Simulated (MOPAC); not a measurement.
# doublet [C5H12BO2S]2−: PM6-D3H4X (COSMO benzene)

Wanted: a structure relaxation of doublet [C5H12BO2S]2−. 

Program for the calculation: MOPAC 23.2.5.

### Step 1. Starting point

[C5H12BO2S]2− has 21 atoms, charge -2, and is taken as a doublet. SMILES of the parent species: `C=C[B@@H-](C[S@@](C)=O)OC`. Geometry: a rough force-field guess. This is one conformer, not always the lowest. That shape belongs to the parent species and isn't relaxed for this state. The run starts from this shape.

Some bond lengths: C1–C2 1.336 Å, C2–B3 1.597 Å, B3–C4 1.620 Å, C4–S5 1.808 Å, S5–C6 1.801 Å, S5–O7 1.523 Å, B3–O8 1.500 Å, O8–C9 1.413 Å, C1–H10 1.086 Å, C1–H11 1.085 Å, C2–H12 1.084 Å, B3–H13 1.193 Å, C4–H14 1.110 Å, C4–H15 1.109 Å, C6–H16 1.110 Å, C6–H17 1.109 Å. Some angles: C1–C2–B3 121.6°, C2–B3–C4 111.8°, C2–B3–O8 113.0°, C4–B3–O8 112.4°, B3–C4–S5 111.0°, C4–S5–C6 104.0°, C4–S5–O7 104.1°, C6–S5–O7 103.3°, B3–O8–C9 113.5°, C1–C2–H12 118.2°.

### Step 2. A geometry optimisation at PM6-D3H4X (COSMO benzene)

mol.mop

```
SHIFT=50 GNORM=1 SCFCRT=0.001 CYCLES=200 DOUBLET BFGS CHARGE=-2 ++
EPS=2.27 ITRY=50 OPEN(1,1) RHF PM6-D3H4X THREADS=1 AUX(PRECISION=6)
job C5H12BO2S

C     0.000000  0    0.000000  0    0.000000  0   0   0   0
C     1.336189  1    0.000000  0    0.000000  0   1   0   0
B     1.596699  1  121.607340  1    0.000000  0   2   1   0
C     1.620111  1  111.766330  1   60.502870  1   3   2   1
S     1.807717  1  111.045790  1  178.222890  1   4   3   2
C     1.801475  1  103.956620  1  169.736410  1   5   4   3
O     1.522997  1  103.291940  1 -108.454660  1   5   6   4
O     1.500473  1  113.025290  1 -171.502480  1   3   2   1
C     1.413053  1  113.450660  1  -56.537820  1   8   3   2
H     1.085954  1  121.441490  1   -0.707120  1   1   2   3
H     1.085165  1  118.645540  1 -179.560100  1   1  10   2
H     1.083693  1  118.206830  1    1.376570  1   2   1  11
H     1.193137  1  106.417550  1 -172.741110  1   3   8   9
H     1.109798  1  108.643930  1   52.314600  1   4   3  13
H     1.109284  1  107.605380  1 -120.753740  1   4  14   3
H     1.109870  1  109.859300  1  -54.472420  1   6   5   7
H     1.109394  1  109.386730  1 -120.179860  1   6  16   5
H     1.109483  1  109.257910  1  119.713270  1   6  17  16
H     1.109641  1  110.676380  1   82.214010  1   9   8   3
H     1.109226  1  106.836600  1 -117.537480  1   9  19   8
H     1.110879  1  106.712410  1  118.109530  1   9  20  19
```

Started as:

```bash
$ mopac mol.mop
```

mol.out:

```text
MOPAC v23.2.5
PM6-D3H4X CALCULATION RESULTS
[...]
 *  GNORM      - EXIT WHEN GRADIENT NORM DROPS BELOW 1.000
[...]
           Empirical Formula: C5 H12 O2 B S  =    21 atoms
      MOLECULAR POINT GROUP   :   C1
[...]
 CYCLE:     1 TIME:   0.555 TIME LEFT:  2.00D  GRAD.:    92.020 HEAT: -112.5098
[...]
 CYCLE:    35 TIME:   0.359 TIME LEFT:  2.00D  GRAD.:     5.999 HEAT: -128.6223
[...]
     SCF FIELD WAS ACHIEVED
[...]
          FINAL HEAT OF FORMATION =       -128.62241 KCAL/MOL =    -538.15615 KJ/MOL
          VAN DER WAALS AREA      =        190.31 SQUARE ANGSTROMS
          DIELECTRIC ENERGY       =      -2588.38058 EV
          COSMO AREA              =        190.31 SQUARE ANGSTROMS
          COSMO VOLUME            =        195.70 CUBIC ANGSTROMS
          GRADIENT NORM           =          5.89888          =       1.28724 PER ATOM
  TO REDUCE GNORM FURTHER, TRY ADDING KEYWORD 'NOANCI' AND RE-RUN THE JOB
          IONIZATION POTENTIAL    =          1.654148 EV          STATE:   1 DOUBLET A
          HOMO (SOMO) LUMO (EV)   =       -2.864 (  2.277)  5.815
          NO. OF FILLED LEVELS    =         27
          AND NO. OF OPEN LEVELS  =          1
          MOLECULAR WEIGHT        =        147.0186         POINT GROUP:  C1
[...]
                             CARTESIAN COORDINATES
   1    C        0.000000000     0.000000000     0.000000000
   2    C        1.333444256     0.000000000     0.000000000
   3    B        2.295292934     1.286657178     0.000000000
   4    C        2.085212634     2.095002389     1.388941207
   5    S        3.160209983     3.601393958     1.542610600
   6    C        1.808700218     4.969214079     1.174907996
   7    O        4.092159553     3.329622030     2.795249660
   8    O        3.682659524     0.751750632    -0.283424928
   9    C        4.487049013     0.430234177     0.836553390
  10    H       -0.547688387     0.930948441     0.044383375
  11    H       -0.595554570    -0.899785510    -0.033442507
  12    H        1.899373363    -0.927025496    -0.040781699
  13    H        2.077079763     1.948782384    -0.972904903
[...]
              NET ATOMIC CHARGES AND DIPOLE CONTRIBUTIONS
  ATOM NO.   TYPE          CHARGE      No. of ELECS.   s-Pop       p-Pop       d-Pop
    1          C          -0.599934        4.5999     1.10930     3.49063
    2          C           0.054420        3.9456     1.15107     2.79451
    3          B          -0.400512        3.4005     1.04372     2.35679
    4          C          -0.275030        4.2750     1.12162     3.15341
    5          S           0.399190        5.6008     1.90344     3.44262     0.25475
    6          C          -0.743462        4.7435     1.11683     3.62663
    7          O          -1.064620        7.0646     1.91953     5.14509
    8          O          -0.580417        6.5804     1.81538     4.76504
    9          C          -0.137507        4.1375     1.09531     3.04220
   10          H           0.145393        0.8546     0.85461
   11          H           0.116211        0.8838     0.88379
   12          H           0.071285        0.9287     0.92871
[...]
 DIPOLE           X         Y         Z       TOTAL
 POINT-CHG.    -2.710    -2.494    -2.620     4.520
 HYBRID        -0.663    -0.650     0.773     1.208
 SUM           -3.374    -3.145    -1.847     4.968
[...]
 * JOB ENDED NORMALLY *
[...]
```

Run time: 12 s. Hardware: 1 thread of Arm Neoverse N1, shared host.

Steps, from the record of the run:

```tsv
step	energy from the first frame kept (eV)
0	0.0000
2	-0.2945
4	-0.4966
6	-0.5975
8	-0.6312
10	-0.6487
12	-0.6621
14	-0.6699
16	-0.6722
18	-0.6791
20	-0.6908
22	-0.6968
24	-0.6973
26	-0.6978
28	-0.6979
30	-0.6979
32	-0.6986
34	-0.6987
```

After the run. Some bond lengths: C1–C2 1.333 Å, C2–B3 1.606 Å, B3–C4 1.621 Å, C4–S5 1.857 Å, S5–C6 1.958 Å, S5–O7 1.585 Å, B3–O8 1.514 Å, O8–C9 1.416 Å, C1–H10 1.081 Å, C1–H11 1.080 Å, C2–H12 1.087 Å, B3–H13 1.197 Å, C4–H14 1.100 Å, C4–H15 1.101 Å, C6–H16 1.085 Å, C6–H17 1.086 Å. Some angles: C1–C2–B3 126.8°, C2–B3–C4 108.8°, C2–B3–O8 105.4°, C4–B3–O8 117.1°, B3–C4–S5 113.6°, C4–S5–C6 98.7°, C4–S5–O7 105.5°, C6–S5–O7 132.4°, B3–O8–C9 116.9°, C1–C2–H12 121.4°.

### Step 3. Outcome

At PM6-D3H4X (COSMO benzene):

| quantity | value |
| --- | --- |
| heat of formation | -128.6 kcal/mol |

**Reading.** At the final geometry: Some bond lengths: C1–C2 1.333 Å, C2–B3 1.606 Å, B3–C4 1.621 Å, C4–S5 1.857 Å, S5–C6 1.958 Å, S5–O7 1.585 Å, B3–O8 1.514 Å, O8–C9 1.416 Å, C1–H10 1.081 Å, C1–H11 1.080 Å, C2–H12 1.087 Å, B3–H13 1.197 Å, C4–H14 1.100 Å, C4–H15 1.101 Å, C6–H16 1.085 Å, C6–H17 1.086 Å. Some angles: C1–C2–B3 126.8°, C2–B3–C4 108.8°, C2–B3–O8 105.4°, C4–B3–O8 117.1°, B3–C4–S5 113.6°, C4–S5–C6 98.7°, C4–S5–O7 105.5°, C6–S5–O7 132.4°, B3–O8–C9 116.9°, C1–C2–H12 121.4°. The optimisation stopped short of its gradient threshold. The optimisation took 34 steps and changed the energy by -0.699 eV.
